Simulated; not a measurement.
# H8Os3: from a guess to a relaxed structure, part 3 of 3

The task: take a trial cell of H8Os3 to zero force and stress.

DFT PBE, scalar-relativistic, plane waves, PAW.

**4. Relaxation on the finer mesh**

The end of the coarse run is made exact in the group found at a tolerance of 0.06 Å and reduced to its primitive cell.

File input.yaml:

```yaml
crystal:
  lattice:
    - [5.2352480093, 0.0, 0.0]
    - [0.0, 5.2352480093, 0.0]
    - [0.0, 0.0, 5.2352480093]
  atoms:
    - { symbol: H, position: [0.1995417314, 0.0, 0.0] }
    - { symbol: H, position: [0.8004582686, 0.0, 0.0] }
    - { symbol: H, position: [0.0, 0.1995417314, 0.0] }
    - { symbol: H, position: [0.0, 0.8004582686, 0.0] }
    - { symbol: H, position: [0.0, 0.0, 0.1995417314] }
    - { symbol: H, position: [0.0, 0.0, 0.8004582686] }
    - { symbol: H, position: [0.0, 0.0, 0.0] }
    - { symbol: H, position: [0.5, 0.5, 0.5] }
    - { symbol: Os, position: [0.5, 0.0, 0.0] }
    - { symbol: Os, position: [0.0, 0.5, 0.0] }
    - { symbol: Os, position: [0.0, 0.0, 0.5] }
basis:
  ecutwfc: 420
kpoints:
  mp_grid: { grid: [8, 8, 8] }
hamiltonian:
  xc: pbe
scf:
  occupations: { method: gaussian, width: 0.1 }
output:
  forces: true
  stress: true
  eigenvalues: true
relax:
  adjacent_minimum: "off"
  f_tol: 0.01
  max_steps: 80
  cell: { stress_tol: 0.05 }
```

Launch:

```
$ dft run input.yaml --threads 1 --pin off --max-ram 2048MiB --backend cpu --events-out ev --progress --plain --runs-dir out
```

Log:

```text
Warning: RAYON_NUM_THREADS=1 ignored (pool sized by the plan → 1); use --threads N
Engine: dft, aarch64-unknown-linux-gnu
Pseudopotentials: kind: paw
Pseudopotential: H, paw, valence charge 1, recommended cutoff 420 eV (normal), H.paw
Pseudopotential: Os, paw, valence charge 16, recommended cutoff 420 eV (normal), Os.paw
Functional definition: PBE
  parameter kappa = 0.804
  parameter beta = 0.06672455060314922
  exchange = pbe_x(kappa = kappa, mu = beta*pi^2/3)
  correlation = pbe_c(beta = beta)
Crystal: 11 atoms, lattice volume = 143.487 Å³
Basis set: ecut = 420 eV, 2801 PW (Γ), exchange–correlation on 72×72×72 points (8 copies of the dense FFT grid, shifted against one another)
Bands: 39, of which v1, the nominal top of the filled ones, is band 28 counted from 1 (27 counted from 0)
Symmetry: 48 space group operations
Space group: Pm-3m (ITA 221), of the structure as read, at distance tolerance 5.2e-5 Å
k-points: 35 of 512
Non-local potential: H, projectors of the file, l = 0: 2, l = 1: 1
Non-local potential: Os, projectors of the file, l = 0: 3, l = 1: 2, l = 2: 2, l = 3: 1
PAW form: soft (Blöchl's): semilocal exchange-correlation on the pseudo side does not see the compensation charge
PAW one-centre angular grid: H, 110 points (default); XC on 64 Gauss nodes
PAW one-centre angular grid: Os, 590 points (default); XC on 64 Gauss nodes
Initial density: superposition of atomic densities (neutral atoms: chi_scale 0, normalization atom), corrected by the library's trained network
Initial wavefunctions: pseudopotential atomic-orbital guess
Functional: x = pbe(κ = 0.804, μ = 0.2195149727645171), c = pbe(β = 0.06672455060314922)
SCF iter   1: F=—  HF=-34253.951060 eV  |F-HF|=—  |Δ(HF+E_count)|=         —  Δρ=7.41e-2  dr2=7.40e0  ethr=1.77e-3  ⟨swp⟩=6.5  Hψ=5552  notcnv=0  defer=4
preconditioner: auto → Kerker (q_TF=auto, 2.332 Å⁻¹)  [metal: Δε(μ)=0.011 eV  Ē_g=5.646 eV  σ=0.100 eV  W_gap=0.06  n_scr=26 (ndim 8)  ℏωp=17.5 eV  f_vac=0.002  D(μ)=20.92/eV (n_scr^D=340)]
SCF iter   2: F=—  HF=-34252.921243 eV  |F-HF|=—  |Δ(HF+E_count)|=    1.03e0  Δρ=2.00e-2  dr2=5.43e-1  ethr=1.77e-3  ⟨swp⟩=3.2  Hψ=2945  notcnv=0  defer=47
SCF iter   3: F=—  HF=-34252.855581 eV  |F-HF|=—  |Δ(HF+E_count)|=   6.57e-2  Δρ=9.90e-3  dr2=2.14e-1  ethr=9.69e-4  ⟨swp⟩=1.2  Hψ=1327  notcnv=0  defer=45
SCF iter   4: F=—  HF=-34252.822080 eV  |F-HF|=—  |Δ(HF+E_count)|=   3.35e-2  Δρ=2.01e-3  dr2=6.63e-3  ethr=3.83e-4  ⟨swp⟩=2.0  Hψ=2062  notcnv=0  defer=45
SCF iter   5: F=—  HF=-34252.822753 eV  |F-HF|=—  |Δ(HF+E_count)|=   6.73e-4  Δρ=8.37e-4  dr2=8.45e-4  ethr=1.18e-5  ⟨swp⟩=2.1  Hψ=1970  notcnv=0  defer=45
SCF iter   6: F=—  HF=-34252.822859 eV  |F-HF|=—  |Δ(HF+E_count)|=   1.07e-4  Δρ=3.19e-4  dr2=1.16e-4  ethr=1.51e-6  ⟨swp⟩=1.7  Hψ=1406  notcnv=0  defer=45
SCF iter   7: F=—  HF=-34252.822920 eV  |F-HF|=—  |Δ(HF+E_count)|=   6.01e-5  Δρ=7.02e-5  dr2=5.51e-6  ethr=2.07e-7  ⟨swp⟩=2.0  Hψ=1621  notcnv=0  defer=45
SCF iter   8: F=—  HF=-34252.822846 eV  |F-HF|=—  |Δ(HF+E_count)|=   7.31e-5  Δρ=2.42e-5  dr2=6.17e-7  ethr=9.84e-9  ⟨swp⟩=2.0  Hψ=1789  notcnv=0  defer=45
SCF iter   9: F=-34252.822847 eV  HF=-34252.822847 eV  |F-HF|=2.04e-8  |Δ(HF+E_count)|=   1.48e-7  Δρ=4.12e-6  dr2=2.34e-8  ethr=1.79e-10  ⟨swp⟩=10.4  Hψ=5287  notcnv=0
SCF 1 converged in 9 iterations: F = -34252.822847 eV  dr2 = 2.34e-8
relax step   1: F+E_penalty+E_count = -34252.82284661 eV  Δ(F+E_penalty+E_count) = +0.000e0 eV  max|allowed force component| = 1.333e-2 eV/Å  Δτ_max = 0.0000 Å  P = +0.104 GPa  Ω = 143.487 Å³  (9 SCF iters, dr2 threshold 1.00e-7 eV, accepted)
Crystal: 11 atoms, lattice volume = 143.786 Å³
Initial density: handed on by an earlier stage of this run
Initial wavefunctions: those handed on with the density
iter 1 solved again at ethr=3.55e-7 eV; its pass at ethr=3.10e-3 eV (dr2=1.99e-4 eV) is discarded
SCF iter   1: F=—  HF=-34252.822780 eV  |F-HF|=—  |Δ(HF+E_count)|=         —  Δρ=2.50e-4  dr2=1.96e-4  ethr=3.55e-7  ⟨swp⟩=2.3  Hψ=5635  notcnv=0
preconditioner: auto → Kerker (q_TF=auto, 2.332 Å⁻¹)  [metal: Δε(μ)=0.005 eV  Ē_g=5.450 eV  σ=0.100 eV  W_gap=0.03  n_scr=26 (ndim 8)  ℏωp=17.5 eV  f_vac=0.002  D(μ)=21.50/eV (n_scr^D=340)]
SCF iter   2: F=—  HF=-34252.822763 eV  |F-HF|=—  |Δ(HF+E_count)|=   1.72e-5  Δρ=1.26e-4  dr2=4.79e-5  ethr=3.50e-7  ⟨swp⟩=1.0  Hψ=1365  notcnv=0
SCF iter   3: F=—  HF=-34252.822668 eV  |F-HF|=—  |Δ(HF+E_count)|=   9.42e-5  Δρ=3.03e-5  dr2=2.07e-6  ethr=8.55e-8  ⟨swp⟩=1.0  Hψ=1365  notcnv=0
SCF iter   4: F=—  HF=-34252.822671 eV  |F-HF|=—  |Δ(HF+E_count)|=   2.90e-6  Δρ=1.20e-5  dr2=2.86e-7  ethr=3.69e-9  ⟨swp⟩=1.8  Hψ=1422  notcnv=0
SCF iter   5: F=—  HF=-34252.822671 eV  |F-HF|=—  |Δ(HF+E_count)|=   8.95e-8  Δρ=5.19e-6  dr2=3.60e-8  ethr=5.12e-10  ⟨swp⟩=2.0  Hψ=1901  notcnv=0
SCF iter   6: F=-34252.822671 eV  HF=-34252.822671 eV  |F-HF|=3.27e-10  |Δ(HF+E_count)|=   5.57e-9  Δρ=1.67e-6  dr2=5.97e-9  ethr=4.81e-11  ⟨swp⟩=4.6  Hψ=3871  notcnv=0
SCF 2 converged in 6 iterations: F = -34252.822671 eV  dr2 = 5.97e-9
relax step   2: F+E_penalty+E_count = -34252.82267143 eV  Δ(F+E_penalty+E_count) = +1.752e-4 eV  max|allowed force component| = 3.884e-3 eV/Å  Δτ_max = 0.0000 Å  P = +0.023 GPa  Ω = 143.786 Å³  energy of the carried Pulay correction = -2.914e-4 eV  (6 SCF iters, dr2 threshold 2.69e-8 eV, accepted)
Initial wavefunctions: pseudopotential atomic-orbital guess (no wavefunctions were taken with the density)
iter 1 solved again at ethr=2.06e-7 eV; its pass at ethr=3.10e-3 eV (dr2=1.15e-4 eV) is discarded
SCF iter   1: F=—  HF=-34252.823018 eV  |F-HF|=—  |Δ(HF+E_count)|=         —  Δρ=6.44e-6  dr2=2.71e-8  ethr=2.06e-7  ⟨swp⟩=3.9  Hψ=8599  notcnv=0
eigensolver tolerance schedule: the retry pair's looser diagonalisation over-reported the residual by 4247.50 of it (diagonalisation noise at 0.39 of the residual, at the tolerance the schedule requests for it); recorded, not acted on — ethr = c·dr2/N_el stays at c = 1.0e-1
preconditioner: auto → Kerker (q_TF=auto, 2.332 Å⁻¹)  [metal: Δε(μ)=0.005 eV  Ē_g=5.451 eV  σ=0.100 eV  W_gap=0.03  n_scr=26 (ndim 8)  ℏωp=17.5 eV  f_vac=0.002  D(μ)=21.51/eV (n_scr^D=340)]
SCF iter   2: F=—  HF=-34252.822937 eV  |F-HF|=—  |Δ(HF+E_count)|=   8.11e-5  Δρ=3.38e-6  dr2=7.45e-9  ethr=4.85e-11  ⟨swp⟩=3.1  Hψ=2870  notcnv=0
SCF iter   3: F=—  HF=-34252.822937 eV  |F-HF|=—  |Δ(HF+E_count)|=   6.76e-9  Δρ=1.42e-6  dr2=1.95e-9  ethr=1.33e-11  ⟨swp⟩=2.1  Hψ=1646  notcnv=0
SCF iter   4: F=—  HF=-34252.822937 eV  |F-HF|=—  |Δ(HF+E_count)|=  2.91e-11  Δρ=5.39e-7  dr2=5.43e-10  ethr=3.47e-12  ⟨swp⟩=1.0  Hψ=1365  notcnv=0
iter 5 did not close the SCF: its close was put off for the readings that it lacked (scf_convergence_deferred on its scf_iter line)
SCF iter   5: F=-34252.822937 eV  HF=-34252.822937 eV  |F-HF|=7.28e-12  |Δ(HF+E_count)|=  2.04e-10  Δρ=2.28e-7  dr2=8.57e-11  ethr=1.00e-12  ⟨swp⟩=2.0  Hψ=1633  notcnv=0
SCF iter   6: F=-34252.822937 eV  HF=-34252.822937 eV  |F-HF|=7.28e-12  |Δ(HF+E_count)|=  4.37e-11  Δρ=1.24e-7  dr2=1.01e-11  ethr=1.00e-12  ⟨swp⟩=3.2  Hψ=4315  notcnv=0
SCF 3 converged in 6 iterations: F = -34252.822937 eV  dr2 = 1.01e-11
relax step   3: F+E_penalty+E_count = -34252.82293660 eV  Δ(F+E_penalty+E_count) = -2.652e-4 eV  max|allowed force component| = 3.871e-3 eV/Å  Δτ_max = 0.0000 Å  P = +0.024 GPa  Ω = 143.786 Å³  stress off target by 2.36e-2 GPa  SCF on the basis re-selected at this cell (its energy is not comparable with the rows above)  (6 SCF iters)
basis re-selected at this cell: Δ(F+E_penalty+E_count) = -2.652e-4 eV, ΔP = +0.001 GPa vs the last step (what re-selecting the basis moved, of the pressure what is left beyond the Pulay correction that the steps carried, after the strain that the cell walked since its last selection, with what the two solves' SCF thresholds leave and, on support functions, any second-order correction that the steps lacked; it is no measure of the basis error at this ecutwfc). This SCF's stress stands 2.36e-2 GPa from its target on what of the cell is left free (relax.cell.stress_tol is 5.00e-2 GPa) and its largest allowed force component is 3.87e-3 eV/Å (relax.f_tol is 1.00e-2 eV/Å): within both
SCF converged after 6 iterations
Free energy (F): -34252.822937 eV
Harris-Foulkes:  -34252.822937 eV  (|F-HF|=7.28e-12)
Internal energy: -34252.715406 eV  (E = F + TS)
E sigma→0 (E₀):  -34252.769171 eV
Entropy (-TS):   -0.107531 eV (-9.776 meV/atom)
Fermi energy:    5.014892 eV
--- Per-component energies (eV) ---
  E_band       = -1131.733958
  E_kinetic    = 1799.987064
  E_local      = -6440.464651  (includes V_loc(G=0)·N_el)
  E_nonlocal   = 6.911819
  E_hartree    = 2530.895858
  E_xc         = -857.181376
  E_vxc        = -924.664911  (∫ρ·V_xc dr)
  E_paw        = -27040.395118  (= ΣΔE_a)
  E_vpaw       = -635.285406  (= ΣTr[D̂ρ^β])
  E_aug_tail   = -0.009456  (compensation charges beyond the density's cutoff)
  E_ewald      = -4252.459545
  E_smearing   = -0.107531  (= −TS)
  E_closure    = -0.000000  (closes the sum)
  Σ components = -34252.822937   (vs F -34252.822937, Δ=0.00e0)
--- Forces (eV/Å), atoms counted from 1 ---
  atom   1  H     -0.00387079    -0.00000000    -0.00000000
  atom   2  H      0.00387079     0.00000000     0.00000000
  atom   3  H     -0.00000000    -0.00387079    -0.00000000
  atom   4  H      0.00000000     0.00387079     0.00000000
  atom   5  H      0.00000000     0.00000000    -0.00387079
  atom   6  H     -0.00000000    -0.00000000     0.00387079
  atom   7  H      0.00000000    -0.00000000     0.00000000
  atom   8  H     -0.00000000     0.00000000     0.00000000
  atom   9  Os     0.00000000     0.00000000     0.00000000
  atom  10  Os    -0.00000000     0.00000000     0.00000000
  atom  11  Os     0.00000000    -0.00000000     0.00000000
  max |Σ_I F_I| component: 2.60e-18 eV/Å
--- Stress (GPa, compression-positive) ---
        0.023648       0.000000      -0.000000
        0.000000       0.023648      -0.000000
       -0.000000      -0.000000       0.023648
  P = ⅓ Tr σ = 0.0236 GPa (0.236 kbar)
--- Band table (eV; the first three rows and the last of 35) ---
  k-point 0: bands = ["-80.2603", "-80.2595", "-80.2595", "-40.0589", "-40.0589", "-40.0589", "-39.5985", "-39.5985", "-39.5985", "-39.5965", "-39.5965", "-39.5965", "-10.3399", "0.5563", "0.5563", "1.1085", "1.1085", "1.1085", "1.7488", "3.0033", "3.0033", "3.0033", "3.7354", "3.7354", "4.5351", "4.8426", "4.8426", "4.8426", "5.2025", "5.2025", "5.2025", "5.3217", "5.4884", "6.6804", "6.6804", "9.7117", "9.7117", "9.7117", "12.6096"]
  k-point 1: bands = ["-80.2603", "-80.2596", "-80.2595", "-40.0589", "-40.0589", "-40.0589", "-39.5985", "-39.5984", "-39.5984", "-39.5966", "-39.5966", "-39.5966", "-10.3007", "-0.4040", "0.5593", "1.0591", "1.0591", "1.6847", "2.0605", "3.0130", "3.1005", "3.1005", "3.7284", "3.7972", "4.8194", "4.8278", "4.8339", "4.8339", "5.1619", "5.1619", "5.2026", "5.2415", "5.4403", "6.5433", "6.6514", "9.8108", "9.8108", "10.0817", "12.3119"]
  k-point 2: bands = ["-80.2602", "-80.2596", "-80.2595", "-40.0590", "-40.0588", "-40.0588", "-39.5986", "-39.5982", "-39.5982", "-39.5969", "-39.5969", "-39.5966", "-10.2015", "-1.4426", "0.5670", "0.9537", "0.9537", "1.9751", "2.5826", "3.0370", "3.3344", "3.3344", "3.6578", "3.9736", "4.7914", "4.8137", "4.8137", "4.9256", "5.0524", "5.0524", "5.2028", "5.2918", "5.3406", "6.5850", "6.8832", "10.0899", "10.0899", "10.8441", "11.7938"]
  k-point 34: bands = ["-80.2598", "-80.2598", "-80.2598", "-40.0816", "-40.0480", "-40.0480", "-39.6053", "-39.6053", "-39.6053", "-39.5900", "-39.5900", "-39.5900", "-9.3855", "-2.5091", "-2.5091", "-2.5091", "3.0958", "3.4076", "3.4076", "3.4076", "4.0124", "4.0124", "4.0124", "5.0673", "5.0673", "5.2823", "5.2823", "5.2823", "5.2839", "5.9094", "5.9094", "5.9094", "6.7862", "6.7862", "6.7862", "7.6334", "7.6334", "9.0781", "13.7464"]
--- Relaxed structure (2 steps of the walk, 2 accepted, 1 SCFs on fresh bases) ---
  F+E_penalty+E_count = -34252.82293660 eV   max|allowed force component| = 3.871e-3 eV/Å   (the final SCF, on the basis selected at the relaxed cell)
  cell:  # Å, volume = 143.7857 Å³
    - [5.238881586339875, -3.2098832406453932e-34, 6.419766481290787e-35]
    - [-3.2098832406453932e-34, 5.238881586339875, -6.419766481290787e-35]
    - [0.0, -6.419766481290787e-35, 5.238881586339875]
  atoms:
    - { symbol: H, position: [0.19954916952451865, -3.530056038673832e-22, -2.3533706924492575e-22] }
    - { symbol: H, position: [0.8004508304754815, -3.530056038673886e-22, -2.35337069244925e-22] }
    - { symbol: H, position: [-3.5300560386740584e-22, 0.19954916952451865, -2.353370692449243e-22] }
    - { symbol: H, position: [-3.5300560386740057e-22, 0.8004508304754815, -2.3533706924492185e-22] }
    - { symbol: H, position: [-3.5300560386739785e-22, -3.5300560386738478e-22, 0.19954916952451865] }
    - { symbol: H, position: [-3.5300560386739785e-22, -3.530056038673863e-22, 0.8004508304754815] }
    - { symbol: H, position: [-3.5300560386740057e-22, -3.5300560386738934e-22, -2.35337069244925e-22] }
    - { symbol: H, position: [0.5, 0.5, 0.5] }
    - { symbol: Os, position: [0.5, -3.5300560386738247e-22, -2.353370692449234e-22] }
    - { symbol: Os, position: [-3.5300560386739597e-22, 0.5, -2.353370692449242e-22] }
    - { symbol: Os, position: [-3.5300560386738905e-22, -3.5300560386738478e-22, 0.5] }
```

Run time: 24 s. Hardware: 1 thread of Arm Neoverse V2, shared host; peak memory 0.45 GiB.

Step by step:

| step | energy from step 1 (eV/cell) | largest force component (eV/Å) | pressure (GPa) | volume (Å³) |
| --- | --- | --- | --- | --- |
| 1 | 0.0000 | 0.0133 | 0.10 | 143.49 |
| 2 | 0.0002 | 0.0039 | 0.02 | 143.79 |
| 3 | -0.0001 | 0.0039 | 0.02 | 143.79 |

Step 1 is the start. Step 3 repeats the geometry before it on a plane-wave basis chosen anew for that cell, so its energy need not be comparable with the rows above.

|  | before | after | change |
| --- | --- | --- | --- |
| a (Å) | 5.235 | 5.239 | +0.1 % |
| b (Å) | 5.235 | 5.239 | +0.1 % |
| c (Å) | 5.235 | 5.239 | +0.1 % |
| volume (Å³/atom) | 13.04 | 13.07 | +0.2 % |
| shortest distance (Å) | 1.045 | 1.045 | +0.1 % |
| space group (0.01 Å) | Pm-3m | Pm-3m | same |

The run keeps the 48 symmetry operations of the start, so it could not have lowered the symmetry.

**5. Outcome**

This closing draws on all 3 parts. Changes of volume or cell count from the first structure of part 1.

| quantity | value |
| --- | --- |
| symmetry at the end (tolerance 0.05 Å) | space group Pm-3m (No. 221) |
| conventional cell | a = 5.239 Å, b = 5.239 Å, c = 5.239 Å, α = 90.00°, β = 90.00°, γ = 90.00° |
| volume | 13.07 Å³/atom |
| energy over the elements (uncorrected; H, N, O, F and Cl as molecules) | +2.53 eV/atom |
| gap on the mesh | none (metal) |

What this shows: The space group Pm-3m (No. 221) is kept, and the volume per atom grows by 60.0 % from the first guess. With a positive formation energy it can't be a ground state. No finished test with a distortion of lower symmetry is shown, so the end may be a saddle point. The runs treat Os without spin-orbit coupling.
